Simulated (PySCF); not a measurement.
# Si2N2H8: core binding energies at several levels of theory

How much do the core binding energies of Si2N2H8 (`N[SiH2]N[SiH3]`) depend on the level of theory, and what does each level cost?

Programs: PySCF 2.14.0, with density-fitted response routines of our own. Each step states its level of theory. These are calculated values for one molecule in the gas phase, unless marked as measured. Atoms are numbered from 0 throughout.

## Step 1: The molecule as given

12 atoms, charge 0, multiplicity 1; geometry from: GFN2-xTB. The atoms were then displaced at random by about 0.01 Å, so the start is not that level's minimum.

Bonds of the start (Å): N0–Si1 1.70, Si1–N2 1.72, N2–Si3 1.78, N0–H4 1.02, N0–H5 1.03, Si1–H6 1.47, Si1–H7 1.45, N2–H8 0.98, Si3–H9 1.47, Si3–H10 1.46, Si3–H11 1.44.

## Step 2: Geometry optimisation at PBE0-D3(BJ)/def2-SVP

Job settings and geometry (Å):

```
{"job": {"xc": "PBE0", "basis": "def2-SVP", "d3": "d3bj", "grid": 1, "shake": 0.01, "kind": "geom"}, "charge": 0, "multiplicity": 1}
N     -2.188510    -0.191390    -0.708040
Si    -0.990840     0.006560     0.488900
N      0.474060    -0.138210    -0.404760
Si     2.140050     0.087740     0.174830
H     -3.168700    -0.197870    -0.412270
H     -2.145080     0.408280    -1.543660
H     -0.898390     1.298520     1.186770
H     -1.216650    -1.074810     1.433150
H      0.408960    -0.692480    -1.208780
H      2.504430    -0.953510     1.149100
H      2.153990     1.389870     0.838720
H      2.966370     0.029030    -1.003000
```

The run is started by

```sh
> OMP_NUM_THREADS=1 python probes_run.py task.json out
```

The driver reads the jobs from task.json and runs them one after another.

The program printed:

```text
step   0  E = -692.71605765  max force = 0.040643
step   1  E = -692.72457803  max force = 0.006364
step   2  E = -692.72513430  max force = 0.002696
step   3  E = -692.72576422  max force = 0.004199
step   4  E = -692.72623892  max force = 0.005785
step   5  E = -692.72657540  max force = 0.003349
step   6  E = -692.72673582  max force = 0.000969
step   7  E = -692.72676352  max force = 0.000894
step   8  E = -692.72677820  max force = 0.000449
optimisation converged
```

Wall time 34 s (1 thread of Arm Neoverse V1, shared host); peak memory 0.42 GiB.

Along the way:

| step | energy from step 0 (eV) | largest force component (eV/Å) |
| --- | --- | --- |
| 0 | 0.0000 | 2.0899 |
| 1 | -0.2319 | 0.3273 |
| 2 | -0.2470 | 0.1386 |
| 3 | -0.2641 | 0.2159 |
| 4 | -0.2770 | 0.2975 |
| 5 | -0.2862 | 0.1722 |
| 6 | -0.2906 | 0.0498 |
| 7 | -0.2913 | 0.0460 |
| 8 | -0.2917 | 0.0231 |

Distances of close pairs at the start and the end, largest changes first:

```csv
bond,before (Å),after (Å),change (Å)
Si3–H11,1.440,1.496,+0.056
Si1–H7,1.453,1.497,+0.044
N2–H8,0.979,1.018,+0.039
N2–Si3,1.778,1.741,-0.038
Si3–H10,1.462,1.493,+0.031
Si1–H6,1.471,1.499,+0.028
Si3–H9,1.472,1.499,+0.028
N0–Si1,1.705,1.723,+0.018
```

The next job starts from the end point, and lists it.

```
                         at the end point                 value
  point group (found at 0.08 Å tolerance)                    C1
rotational constants (GHz, main isotopes)  14.395, 1.830, 1.750
                        dipole moment (D)                  1.84
```

## Step 3: X-ray photoelectron lines: SCAN, X2C

Job settings and geometry (Å):

```
{"job": {"kind": "xps"}, "charge": 0, "multiplicity": 1}
N     -2.227391     0.053266    -0.727646
Si    -1.003350    -0.134517     0.470424
N      0.527217    -0.436073    -0.294674
Si     2.101279     0.183197     0.115933
H     -3.171954    -0.260428    -0.541429
H     -2.208413     0.814424    -1.396215
H     -0.729947     1.044559     1.354829
H     -1.503788    -1.257004     1.325705
H      0.517609    -1.177397    -0.992277
H      2.809716    -0.592632     1.185560
H      1.962190     1.590181     0.595543
H      2.965321     0.144322    -1.104497
```

With the program's defaults for keys left out, this is: delta-SCF UKS SCAN, pcX-2 on the ionised atom, pcseg-1 elsewhere, spin-free X2C.

The program printed:

```text
ground state, core basis on atom 0 (N), 135 functions
  cycle   1  E = -694.35983743  |g| = 6.57e-01
  cycle   2  E = -694.17346252  |g| = 1.10e+00
  cycle   3  E = -694.45015062  |g| = 7.30e-02
  cycle   4  E = -694.45173899  |g| = 2.53e-02
  cycle   5  E = -694.45185253  |g| = 1.49e-02
  cycle   6  E = -694.45189904  |g| = 2.91e-03
  cycle   7  E = -694.45189983  |g| = 5.48e-04
  cycle   8  E = -694.45190062  |g| = 6.02e-05
  E(ground) = -694.52015944 Eh
hole in N 1s of atom 0
  cycle   1  E = -678.88361256  |g| = 1.86e+00
  cycle   2  E = -677.52679783  |g| = 2.27e+00
  cycle   3  E = -679.44529978  |g| = 5.28e-01
  cycle   4  E = -679.49831860  |g| = 4.10e-01
  cycle   5  E = -679.57649736  |g| = 1.08e-01
  cycle   6  E = -679.58182465  |g| = 1.27e-02
  cycle   7  E = -679.58191455  |g| = 4.57e-03
  cycle   8  E = -679.58192867  |g| = 1.34e-03
  cycle   9  E = -679.58192932  |g| = 5.52e-04
  cycle  10  E = -679.58192930  |g| = 1.86e-04
  E(ion) = -679.64931513 Eh   <S^2> = 0.7644   hole on atom = 1.000   binding energy = 404.656 eV
ground state, core basis on atom 1 (Si), 146 functions
  cycle   1  E = -694.53969385  |g| = 2.90e-01
  cycle   2  E = -694.53972273  |g| = 5.18e-02
  cycle   3  E = -694.53964559  |g| = 4.57e-02
  cycle   4  E = -694.54003070  |g| = 1.26e-02
  cycle   5  E = -694.54006218  |g| = 1.48e-03
  cycle   6  E = -694.54006285  |g| = 1.19e-04
  E(ground) = -694.56895713 Eh
hole in Si 1s of atom 1
  cycle   1  E = -625.60632290  |g| = 4.35e+00
  cycle   2  E = -625.71282880  |g| = 2.14e+00
  cycle   3  E = -626.31474817  |g| = 7.84e-01
  cycle   4  E = -626.61049845  |g| = 3.11e-01
  cycle   5  E = -626.64934718  |g| = 1.22e-01
  cycle   6  E = -626.65665667  |g| = 2.50e-02
  cycle   7  E = -626.65681039  |g| = 1.61e-02
  cycle   8  E = -626.65691795  |g| = 5.73e-03
  cycle   9  E = -626.65693389  |g| = 6.93e-04
  cycle  10  E = -626.65693482  |g| = 1.50e-04
  E(ion) = -626.69358501 Eh   <S^2> = 0.7520   hole on atom = 1.000   binding energy = 1846.983 eV
hole in Si 2p of atom 1
  cycle   1  E = -690.26950521  |g| = 1.24e+00
  cycle   2  E = -690.14784958  |g| = 1.11e+00
  cycle   3  E = -690.54211733  |g| = 3.00e-01
  cycle   4  E = -690.58336394  |g| = 1.21e-01
  cycle   5  E = -690.58921034  |g| = 4.37e-02
  cycle   6  E = -690.59015696  |g| = 9.93e-03
  cycle   7  E = -690.59017751  |g| = 7.62e-03
  cycle   8  E = -690.59020280  |g| = 8.36e-04
  cycle   9  E = -690.59020334  |g| = 1.41e-04
  E(ion) = -690.62982764 Eh   <S^2> = 0.7518   hole on atom = 1.003   binding energy = 107.189 eV
  2p3/2 = 106.991 eV   2p1/2 = 107.615 eV
ground state, core basis on atom 2 (N), 135 functions
  cycle   1  E = -694.45305608  |g| = 7.58e-02
  cycle   2  E = -694.45309049  |g| = 2.21e-02
  cycle   3  E = -694.45310574  |g| = 2.21e-02
  cycle   4  E = -694.45321859  |g| = 4.61e-03
  cycle   5  E = -694.45322458  |g| = 4.74e-04
  E(ground) = -694.52145787 Eh
hole in N 1s of atom 2
  cycle   1  E = -678.88815584  |g| = 1.87e+00
  cycle   2  E = -678.06931953  |g| = 2.15e+00
  cycle   3  E = -679.52530620  |g| = 4.49e-01
  cycle   4  E = -679.56561313  |g| = 2.86e-01
  cycle   5  E = -679.60303377  |g| = 7.06e-02
  cycle   6  E = -679.60527632  |g| = 6.69e-03
  cycle   7  E = -679.60530381  |g| = 2.44e-03
  cycle   8  E = -679.60530997  |g| = 8.66e-04
  cycle   9  E = -679.60530888  |g| = 2.05e-04
  E(ion) = -679.67188626 Eh   <S^2> = 0.7658   hole on atom = 1.000   binding energy = 404.077 eV
ground state, core basis on atom 3 (Si), 146 functions
  cycle   1  E = -694.53437387  |g| = 2.88e-01
  cycle   2  E = -694.53446136  |g| = 4.23e-02
  cycle   3  E = -694.53444399  |g| = 3.33e-02
  cycle   4  E = -694.53458369  |g| = 1.12e-02
  cycle   5  E = -694.53461277  |g| = 1.27e-03
  cycle   6  E = -694.53461371  |g| = 1.60e-04
  E(ground) = -694.56314821 Eh
hole in Si 1s of atom 3
  cycle   1  E = -625.60533038  |g| = 4.35e+00
  cycle   2  E = -624.08296427  |g| = 2.49e+00
  cycle   3  E = -617.30982576  |g| = 3.10e+00
  cycle   4  E = -626.49831889  |g| = 5.32e-01
  cycle   5  E = -626.63564184  |g| = 1.84e-01
  cycle   6  E = -626.64968101  |g| = 1.23e-01
  cycle   7  E = -626.65624149  |g| = 5.17e-02
  cycle   8  E = -626.65750077  |g| = 1.67e-02
  cycle   9  E = -626.65762957  |g| = 3.35e-03
  cycle  10  E = -626.65763560  |g| = 9.78e-04
  cycle  11  E = -626.65763465  |g| = 2.18e-04
  E(ion) = -626.69411262 Eh   <S^2> = 0.7523   hole on atom = 1.000   binding energy = 1846.811 eV
hole in Si 2p of atom 3
  cycle   1  E = -690.26586873  |g| = 1.23e+00
  cycle   2  E = -688.64170810  |g| = 1.64e+00
  cycle   3  E = -690.18858321  |g| = 8.71e-01
  cycle   4  E = -690.55786994  |g| = 1.80e-01
  cycle   5  E = -690.57676849  |g| = 1.31e-01
  cycle   6  E = -690.58376328  |g| = 5.11e-02
  cycle   7  E = -690.58495857  |g| = 1.26e-02
  cycle   8  E = -690.58503169  |g| = 3.08e-03
  cycle   9  E = -690.58503776  |g| = 5.49e-04
  cycle  10  E = -690.58503825  |g| = 1.26e-04
  E(ion) = -690.62491475 Eh   <S^2> = 0.7516   hole on atom = 1.003   binding energy = 107.165 eV
  2p3/2 = 106.939 eV   2p1/2 = 107.563 eV
```

Run time: 30 s. Hardware: 1 thread of Arm Neoverse V1, shared host; peak memory 0.51 GiB.

The holes in one table. −ε is the ground-state orbital energy:

```
       hole  stands for                 environment  ΔSCF (eV; 2p as the shell's mean)  −ε (eV)   ⟨S²⟩
  N1s on N0          N0  nitrogen bonded to Si, 2 H                             404.66    385.5  0.764
Si1s on Si1         Si1  silicon bonded to 2 N, 2 H                            1846.98   1793.6  0.752
Si2p on Si1         Si1  silicon bonded to 2 N, 2 H                             107.20     96.3  0.752
  N1s on N2          N2  nitrogen bonded to 2 Si, H                             404.08    385.4  0.766
Si1s on Si3         Si3    silicon bonded to N, 3 H                            1846.81   1793.5  0.752
Si2p on Si3         Si3    silicon bonded to N, 3 H                             107.15     96.2  0.752
```

With the spin-orbit splitting: Si1 2p3/2 106.99, 2p1/2 107.61 eV; Si3 2p3/2 106.94, 2p1/2 107.56 eV. The table gives each 2p level as the mean over the whole 2p shell (two parts 2p3/2, one part 2p1/2), which differs a little from the single hole in the log.

## Step 4: Core-electron binding energies: B3LYP, X2C

Settings changed since step 3:

```diff
@@ -1,2 +1,2 @@
-{"job": {"kind": "xps"}, "charge": 0, "multiplicity": 1}
+{"job": {"kind": "xps", "xc": "B3LYP"}, "charge": 0, "multiplicity": 1}
 N     -2.227391     0.053266    -0.727646
```

Level: delta-SCF UKS B3LYP, pcX-2 on the ionised atom, pcseg-1 elsewhere, spin-free X2C.

The program printed:

```text
ground state, core basis on atom 0 (N), 135 functions
  cycle   1  E = -694.48666658  |g| = 6.02e-01
  cycle   2  E = -694.37395274  |g| = 9.28e-01
  cycle   3  E = -694.56170145  |g| = 5.15e-02
  cycle   4  E = -694.56238802  |g| = 2.29e-02
  cycle   5  E = -694.56249042  |g| = 8.67e-03
  cycle   6  E = -694.56250765  |g| = 5.83e-04
  cycle   7  E = -694.56250750  |g| = 1.22e-04
  E(ground) = -694.56202785 Eh
hole in N 1s of atom 0
  cycle   1  E = -679.00436023  |g| = 1.87e+00
  cycle   2  E = -678.55748316  |g| = 1.96e+00
  cycle   3  E = -679.66017641  |g| = 3.09e-01
  cycle   4  E = -679.67813210  |g| = 1.89e-01
  cycle   5  E = -679.69388650  |g| = 3.41e-02
  cycle   6  E = -679.69437701  |g| = 3.87e-03
  cycle   7  E = -679.69438637  |g| = 1.36e-03
  cycle   8  E = -679.69438820  |g| = 4.37e-04
  E(ion) = -679.69414222 Eh   <S^2> = 0.7582   hole on atom = 1.000   binding energy = 404.576 eV
ground state, core basis on atom 1 (Si), 146 functions
  cycle   1  E = -694.62435439  |g| = 1.69e-01
  cycle   2  E = -694.62451465  |g| = 4.44e-02
  cycle   3  E = -694.62464618  |g| = 2.20e-02
  cycle   4  E = -694.62472321  |g| = 4.38e-03
  cycle   5  E = -694.62472655  |g| = 1.24e-03
  cycle   6  E = -694.62472647  |g| = 7.03e-05
  E(ground) = -694.62434054 Eh
hole in Si 1s of atom 1
  cycle   1  E = -625.72974411  |g| = 4.39e+00
  cycle   2  E = -626.04197871  |g| = 2.02e+00
  cycle   3  E = -626.58793618  |g| = 6.50e-01
  cycle   4  E = -626.76073972  |g| = 2.81e-01
  cycle   5  E = -626.79344090  |g| = 9.16e-02
  cycle   6  E = -626.79745961  |g| = 1.09e-02
  cycle   7  E = -626.79748036  |g| = 8.32e-03
  cycle   8  E = -626.79751094  |g| = 9.61e-04
  cycle   9  E = -626.79751132  |g| = 1.86e-04
  E(ion) = -626.79715176 Eh   <S^2> = 0.7516   hole on atom = 1.000   binding energy = 1845.672 eV
hole in Si 2p of atom 1
  cycle   1  E = -690.36268640  |g| = 1.23e+00
  cycle   2  E = -690.35263469  |g| = 1.01e+00
  cycle   3  E = -690.65999196  |g| = 2.25e-01
  cycle   4  E = -690.68132203  |g| = 9.70e-02
  cycle   5  E = -690.68502515  |g| = 2.99e-02
  cycle   6  E = -690.68546330  |g| = 5.05e-03
  cycle   7  E = -690.68547333  |g| = 1.79e-03
  cycle   8  E = -690.68547394  |g| = 3.69e-04
  E(ion) = -690.68513622 Eh   <S^2> = 0.7519   hole on atom = 1.002   binding energy = 107.191 eV
  2p3/2 = 106.997 eV   2p1/2 = 107.617 eV
ground state, core basis on atom 2 (N), 135 functions
  cycle   1  E = -694.56288520  |g| = 5.69e-02
  cycle   2  E = -694.56274157  |g| = 3.73e-02
  cycle   3  E = -694.56288833  |g| = 2.85e-02
  cycle   4  E = -694.56305424  |g| = 2.90e-03
  cycle   5  E = -694.56305681  |g| = 2.43e-04
  E(ground) = -694.56264662 Eh
hole in N 1s of atom 2
  cycle   1  E = -679.01043674  |g| = 1.88e+00
  cycle   2  E = -678.43198295  |g| = 2.05e+00
  cycle   3  E = -679.68177922  |g| = 3.22e-01
  cycle   4  E = -679.70889798  |g| = 1.53e-01
  cycle   5  E = -679.71842770  |g| = 4.23e-02
  cycle   6  E = -679.71917922  |g| = 3.08e-03
  cycle   7  E = -679.71918565  |g| = 9.42e-04
  cycle   8  E = -679.71918676  |g| = 3.32e-04
  E(ion) = -679.71872017 Eh   <S^2> = 0.7587   hole on atom = 1.000   binding energy = 403.924 eV
ground state, core basis on atom 3 (Si), 146 functions
  cycle   1  E = -694.61869514  |g| = 1.68e-01
  cycle   2  E = -694.61865083  |g| = 5.39e-02
  cycle   3  E = -694.61857943  |g| = 4.86e-02
  cycle   4  E = -694.61903568  |g| = 1.18e-02
  cycle   5  E = -694.61906285  |g| = 8.46e-04
  cycle   6  E = -694.61906465  |g| = 2.44e-04
  E(ground) = -694.61868573 Eh
hole in Si 1s of atom 3
  cycle   1  E = -625.72824248  |g| = 4.39e+00
  cycle   2  E = -624.90809768  |g| = 2.39e+00
  cycle   3  E = -625.69800268  |g| = 1.41e+00
  cycle   4  E = -626.75048208  |g| = 3.21e-01
  cycle   5  E = -626.76446642  |g| = 2.71e-01
  cycle   6  E = -626.79695872  |g| = 5.61e-02
  cycle   7  E = -626.79832225  |g| = 1.49e-02
  cycle   8  E = -626.79842662  |g| = 3.21e-03
  cycle   9  E = -626.79843146  |g| = 5.83e-04
  cycle  10  E = -626.79843271  |g| = 1.41e-04
  E(ion) = -626.79801613 Eh   <S^2> = 0.7518   hole on atom = 1.000   binding energy = 1845.494 eV
hole in Si 2p of atom 3
  cycle   1  E = -690.35928867  |g| = 1.22e+00
  cycle   2  E = -690.15212937  |g| = 1.14e+00
  cycle   3  E = -690.61021542  |g| = 3.73e-01
  cycle   4  E = -690.67592293  |g| = 1.18e-01
  cycle   5  E = -690.68107958  |g| = 4.20e-02
  cycle   6  E = -690.68196919  |g| = 8.40e-03
  cycle   7  E = -690.68200040  |g| = 4.04e-03
  cycle   8  E = -690.68200751  |g| = 8.87e-04
  cycle   9  E = -690.68200916  |g| = 1.99e-04
  E(ion) = -690.68159192 Eh   <S^2> = 0.7522   hole on atom = 1.002   binding energy = 107.134 eV
  2p3/2 = 106.942 eV   2p1/2 = 107.562 eV
```

Run time: 35 s. Hardware: 1 thread of Arm Neoverse V1, shared host; peak memory 0.53 GiB.

The holes in one table. −ε is the ground-state orbital energy:

```
       hole  stands for                 environment  ΔSCF (eV; 2p as the shell's mean)  −ε (eV)   ⟨S²⟩
  N1s on N0          N0  nitrogen bonded to Si, 2 H                             404.58    389.2  0.758
Si1s on Si1         Si1  silicon bonded to 2 N, 2 H                            1845.67   1803.1  0.752
Si2p on Si1         Si1  silicon bonded to 2 N, 2 H                             107.20     98.9  0.752
  N1s on N2          N2  nitrogen bonded to 2 Si, H                             403.92    389.1  0.759
Si1s on Si3         Si3    silicon bonded to N, 3 H                            1845.49   1803.0  0.752
Si2p on Si3         Si3    silicon bonded to N, 3 H                             107.15     98.8  0.752
```

With the spin-orbit splitting: Si1 2p3/2 107.00, 2p1/2 107.62 eV; Si3 2p3/2 106.94, 2p1/2 107.56 eV. The table gives each 2p level as the mean over the whole 2p shell (two parts 2p3/2, one part 2p1/2), which differs a little from the single hole in the log.

## Step 5: Core-electron binding energies: PBE0, X2C

Settings changed since step 4:

```diff
@@ -1,2 +1,2 @@
-{"job": {"kind": "xps", "xc": "B3LYP"}, "charge": 0, "multiplicity": 1}
+{"job": {"kind": "xps", "xc": "PBE0"}, "charge": 0, "multiplicity": 1}
 N     -2.227391     0.053266    -0.727646
```

With the program's defaults for keys left out, this is: delta-SCF UKS PBE0, pcX-2 on the ionised atom, pcseg-1 elsewhere, spin-free X2C.

The program printed:

```text
ground state, core basis on atom 0 (N), 135 functions
  cycle   1  E = -694.07270058  |g| = 5.17e-01
  cycle   2  E = -694.01484094  |g| = 7.27e-01
  cycle   3  E = -694.12903992  |g| = 3.99e-02
  cycle   4  E = -694.12942218  |g| = 1.80e-02
  cycle   5  E = -694.12948803  |g| = 6.56e-03
  cycle   6  E = -694.12949691  |g| = 4.94e-04
  E(ground) = -694.12915754 Eh
hole in N 1s of atom 0
  cycle   1  E = -678.58707250  |g| = 1.87e+00
  cycle   2  E = -678.30315219  |g| = 1.82e+00
  cycle   3  E = -679.25370763  |g| = 2.71e-01
  cycle   4  E = -679.27179226  |g| = 1.28e-01
  cycle   5  E = -679.27885523  |g| = 2.77e-02
  cycle   6  E = -679.27918756  |g| = 3.28e-03
  cycle   7  E = -679.27919469  |g| = 1.27e-03
  cycle   8  E = -679.27919628  |g| = 4.29e-04
  E(ion) = -679.27904198 Eh   <S^2> = 0.7601   hole on atom = 1.000   binding energy = 404.092 eV
ground state, core basis on atom 1 (Si), 146 functions
  cycle   1  E = -694.19082361  |g| = 2.11e-01
  cycle   2  E = -694.19093935  |g| = 3.59e-02
  cycle   3  E = -694.19097182  |g| = 2.68e-02
  cycle   4  E = -694.19109363  |g| = 7.22e-03
  cycle   5  E = -694.19110422  |g| = 7.23e-04
  cycle   6  E = -694.19110380  |g| = 1.67e-04
  E(ground) = -694.19078308 Eh
hole in Si 1s of atom 1
  cycle   1  E = -625.32801211  |g| = 4.38e+00
  cycle   2  E = -625.76057218  |g| = 1.88e+00
  cycle   3  E = -626.23692594  |g| = 5.70e-01
  cycle   4  E = -626.37024927  |g| = 2.34e-01
  cycle   5  E = -626.39352667  |g| = 7.08e-02
  cycle   6  E = -626.39591883  |g| = 8.15e-03
  cycle   7  E = -626.39593430  |g| = 5.71e-03
  cycle   8  E = -626.39594815  |g| = 7.62e-04
  cycle   9  E = -626.39594944  |g| = 1.71e-04
  E(ion) = -626.39566687 Eh   <S^2> = 0.7517   hole on atom = 1.000   binding energy = 1844.799 eV
hole in Si 2p of atom 1
  cycle   1  E = -689.94281918  |g| = 1.23e+00
  cycle   2  E = -689.98474095  |g| = 9.29e-01
  cycle   3  E = -690.24480538  |g| = 2.00e-01
  cycle   4  E = -690.26209800  |g| = 8.05e-02
  cycle   5  E = -690.26465519  |g| = 2.55e-02
  cycle   6  E = -690.26497115  |g| = 3.74e-03
  cycle   7  E = -690.26497648  |g| = 1.66e-03
  cycle   8  E = -690.26497750  |g| = 3.72e-04
  E(ion) = -690.26471310 Eh   <S^2> = 0.7524   hole on atom = 1.002   binding energy = 106.834 eV
  2p3/2 = 106.641 eV   2p1/2 = 107.258 eV
ground state, core basis on atom 2 (N), 135 functions
  cycle   1  E = -694.13014947  |g| = 7.48e-02
  cycle   2  E = -694.13006184  |g| = 3.17e-02
  cycle   3  E = -694.13004382  |g| = 3.38e-02
  cycle   4  E = -694.13028450  |g| = 1.91e-03
  cycle   5  E = -694.13028707  |g| = 1.80e-04
  E(ground) = -694.12999775 Eh
hole in N 1s of atom 2
  cycle   1  E = -678.59023797  |g| = 1.88e+00
  cycle   2  E = -678.15844915  |g| = 1.93e+00
  cycle   3  E = -679.26989786  |g| = 2.97e-01
  cycle   4  E = -679.29593264  |g| = 1.15e-01
  cycle   5  E = -679.30116758  |g| = 3.60e-02
  cycle   6  E = -679.30171789  |g| = 2.82e-03
  cycle   7  E = -679.30172464  |g| = 1.03e-03
  cycle   8  E = -679.30172505  |g| = 3.45e-04
  E(ion) = -679.30136748 Eh   <S^2> = 0.7607   hole on atom = 1.000   binding energy = 403.508 eV
ground state, core basis on atom 3 (Si), 146 functions
  cycle   1  E = -694.18503014  |g| = 2.11e-01
  cycle   2  E = -694.18491703  |g| = 5.01e-02
  cycle   3  E = -694.18466447  |g| = 5.71e-02
  cycle   4  E = -694.18534214  |g| = 7.50e-03
  cycle   5  E = -694.18535252  |g| = 6.22e-04
  cycle   6  E = -694.18535318  |g| = 1.91e-04
  E(ground) = -694.18505038 Eh
hole in Si 1s of atom 3
  cycle   1  E = -625.32638794  |g| = 4.38e+00
  cycle   2  E = -625.30780442  |g| = 2.08e+00
  cycle   3  E = -625.97097587  |g| = 8.87e-01
  cycle   4  E = -626.36344547  |g| = 2.74e-01
  cycle   5  E = -626.38948253  |g| = 1.24e-01
  cycle   6  E = -626.39648771  |g| = 2.43e-02
  cycle   7  E = -626.39672098  |g| = 1.06e-02
  cycle   8  E = -626.39677430  |g| = 2.00e-03
  cycle   9  E = -626.39677558  |g| = 3.26e-04
  E(ion) = -626.39645008 Eh   <S^2> = 0.7518   hole on atom = 1.000   binding energy = 1844.622 eV
hole in Si 2p of atom 3
  cycle   1  E = -689.93832901  |g| = 1.22e+00
  cycle   2  E = -689.91295924  |g| = 9.64e-01
  cycle   3  E = -690.22468511  |g| = 2.59e-01
  cycle   4  E = -690.25611210  |g| = 9.40e-02
  cycle   5  E = -690.25957610  |g| = 2.90e-02
  cycle   6  E = -690.26000740  |g| = 3.55e-03
  cycle   7  E = -690.26001560  |g| = 1.03e-03
  cycle   8  E = -690.26001561  |g| = 7.53e-04
  cycle   9  E = -690.26001548  |g| = 2.26e-04
  E(ion) = -690.25969070 Eh   <S^2> = 0.7525   hole on atom = 1.002   binding energy = 106.814 eV
  2p3/2 = 106.594 eV   2p1/2 = 107.210 eV
```

It took 34 s on 1 thread of Arm Neoverse V1, shared host; peak memory 0.53 GiB.

Binding energies by hole, beside the orbital energy of the ground state; the difference holds orbital relaxation and, for a density functional, its self-interaction error:

```
       hole  stands for                 environment  ΔSCF (eV; 2p as the shell's mean)  −ε (eV)   ⟨S²⟩
  N1s on N0          N0  nitrogen bonded to Si, 2 H                             404.09    391.1  0.760
Si1s on Si1         Si1  silicon bonded to 2 N, 2 H                            1844.80   1806.8  0.752
Si2p on Si1         Si1  silicon bonded to 2 N, 2 H                             106.85     99.6  0.752
  N1s on N2          N2  nitrogen bonded to 2 Si, H                             403.51    391.0  0.761
Si1s on Si3         Si3    silicon bonded to N, 3 H                            1844.62   1806.7  0.752
Si2p on Si3         Si3    silicon bonded to N, 3 H                             106.80     99.6  0.752
```

With the spin-orbit splitting: Si1 2p3/2 106.64, 2p1/2 107.26 eV; Si3 2p3/2 106.59, 2p1/2 107.21 eV. The table gives each 2p level as the mean over the whole 2p shell (two parts 2p3/2, one part 2p1/2), which differs a little from the single hole in the log.

[end of part 1 of 3]
